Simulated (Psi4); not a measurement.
**CsI (SMILES [I][Cs]): PBE0/def2-TZVPD (core potential, sweep point 4)**

What is the vertical electron affinity of CsI at PBE0/def2-TZVPD (core potential, sweep point 4)? 

The results are computed with Psi4 1.11.

## 1. The structure to begin with

The species is CsI (2 atoms), typed as a singlet with charge 0. SMILES: `[I][Cs]`. The bond length is the measured one.

Bond lengths: I1–Cs2 3.315 Å.

## 2. The energy at PBE0/def2-TZVPD (core potential, sweep point 4)

Input file job.inp:

```
memory 1600 MB

molecule {
  0 1
  I      0.000000     0.000000     0.000000
  Cs     0.000000     0.000000     3.315192
  symmetry c1
}

set {
  reference rks
  puream true
  scf_type pk
  dft_radial_points 99
  dft_spherical_points 590
}

result, w = energy('pbe0/def2-TZVPD', return_wfn=True)
```

Run with:

```bash
$ psi4 -i job.inp -o job.out -n 1
```

job.out (excerpt; [...] marks lines left out):

```text
[...]
    !!!  WARNING: ECP capability is in beta. Please check occupations closely.  !!!
[...]
  Running in c1 symmetry.
[...]
  Nuclear repulsion =   35.914925108636247
[...]
  Multiplicity = 1
[...]
  Nalpha       = 17
  Nbeta        = 17
[...]
    Number of basis functions: 91
[...]
   @RKS iter   1:  -317.37634713266033   -2.07471e+00   1.18874e-02 DIIS/ADIIS
[...]
   @RKS iter  10:  -317.96465964470337   -9.91372e-09   7.26992e-08 DIIS
[...]
    Orbital Energies [Eh]
    ---------------------
    Doubly Occupied:
       1A     -6.792964     2A     -4.800366     3A     -4.799823
       4A     -4.799823     5A     -1.827854     6A     -1.827514
       7A     -1.827514     8A     -1.826925     9A     -1.826924
      10A     -1.090415    11A     -0.605758    12A     -0.562703
      13A     -0.562703    14A     -0.548986    15A     -0.205825
      16A     -0.198580    17A     -0.198580
[...]
  @RKS Final Energy:  -317.96465964470337
   => Energetics <=
    Nuclear Repulsion Energy =             35.9149251086362469
    One-Electron Energy =                -625.5652019354781714
    Two-Electron Energy =                 291.1503512118346748
    DFT Exchange-Correlation Energy =     -19.4647340296960998
    Empirical Dispersion Energy =           0.0000000000000000
    VV10 Nonlocal Energy =                  0.0000000000000000
    Total Energy =                       -317.9646596447033744
[...]
 Multipole Moments:
 ------------------------------------------------------------------------------------
     Multipole            Electronic (a.u.)      Nuclear  (a.u.)        Total (a.u.)
 ------------------------------------------------------------------------------------
 L = 1.  Multiply by 2.5417464519 to convert [e a0] to [Debye]
 Dipole X            :         -0.0000018            0.0000000           -0.0000018
 Dipole Y            :          0.0000051            0.0000000            0.0000051
 Dipole Z            :         57.0701394          -52.5783704            4.4917689
 Magnitude           :                                                    4.4917689
[...]
```

It took 8.4 s on 1 thread of AMD EPYC 7R43 (Zen 3), shared host; peak memory 0.56 GiB.

## 3. The doublet anion, same level

Input file calc.inp:

```
memory 1600 mb

molecule geom {
  -1 2
  I      0.000000     0.000000     0.000000
  Cs     0.000000     0.000000     3.315192
  units angstrom
  symmetry c1
}

set {
  reference uks
  puream true
  scf_type pk
  dft_radial_points 99
  dft_spherical_points 590
  maxiter 150
}

e_tot, wfn = energy('pbe0/def2-TZVPD', return_wfn=True)
```

Run with:

```bash
$ psi4 calc.inp calc.out -n 1
```

calc.out (excerpt; [...] marks lines left out):

```text
[...]
    !!!  WARNING: ECP capability is in beta. Please check occupations closely.  !!!
[...]
  Running in c1 symmetry.
[...]
  Nuclear repulsion =   35.914925108636247
[...]
  Multiplicity = 2
[...]
  Nalpha       = 18
  Nbeta        = 17
[...]
    Number of basis functions: 91
[...]
   @UKS iter   1:  -317.18607420614120   -1.88444e+00   1.26586e-02 ADIIS/DIIS
[...]
   @UKS iter  11:  -317.98586133756083   -2.59904e-07   3.91513e-07 DIIS
[...]
   @S^2 Observed:                7.500564650E-01
[...]
  @UKS Final Energy:  -317.98586133756083
   => Energetics <=
    Nuclear Repulsion Energy =             35.9149251086362469
    One-Electron Energy =                -629.2137403871490733
    Two-Electron Energy =                 294.8417393829963657
    DFT Exchange-Correlation Energy =     -19.5287854420443630
    Empirical Dispersion Energy =           0.0000000000000000
    VV10 Nonlocal Energy =                  0.0000000000000000
    Total Energy =                       -317.9858613375608343
[...]
 Multipole Moments:
 ------------------------------------------------------------------------------------
     Multipole            Electronic (a.u.)      Nuclear  (a.u.)        Total (a.u.)
 ------------------------------------------------------------------------------------
 L = 1.  Multiply by 2.5417464519 to convert [e a0] to [Debye]
 Dipole X            :         -0.0001044            0.0000000           -0.0001044
 Dipole Y            :          0.0002010            0.0000000            0.0002010
 Dipole Z            :         50.8144188          -52.5783704           -1.7639517
 Magnitude           :                                                    1.7639517
[...]
```

Wall time 12 s (1 thread of AMD EPYC 7R43 (Zen 3), shared host); peak memory 0.56 GiB.

## 4. What came out

Level: PBE0/def2-TZVPD (core potential, sweep point 4).

| quantity | value |
| --- | --- |
| singlet CsI: total energy | -317.96466 Eh |
| singlet CsI: dipole moment | 11.42 D |
| singlet CsI: HOMO energy | -5.40 eV |
| singlet CsI: LUMO energy | -1.29 eV |
| singlet CsI: HOMO–LUMO gap | 4.12 eV |
| doublet anion: total energy | -317.98586 Eh |
| doublet anion: HOMO energy (highest over α and β) | 0.34 eV |
| doublet anion: LUMO energy (lowest over α and β) | 1.70 eV |
| doublet anion: ⟨S²⟩ | 0.750 |
| vertical electron affinity (to the doublet anion) | 0.577 eV |

In words: At fixed nuclei the extra electron is bound by 0.58 eV (55.7 kJ/mol). The HOMO of this anion lies above zero, so its frontier levels hang on the basis. 
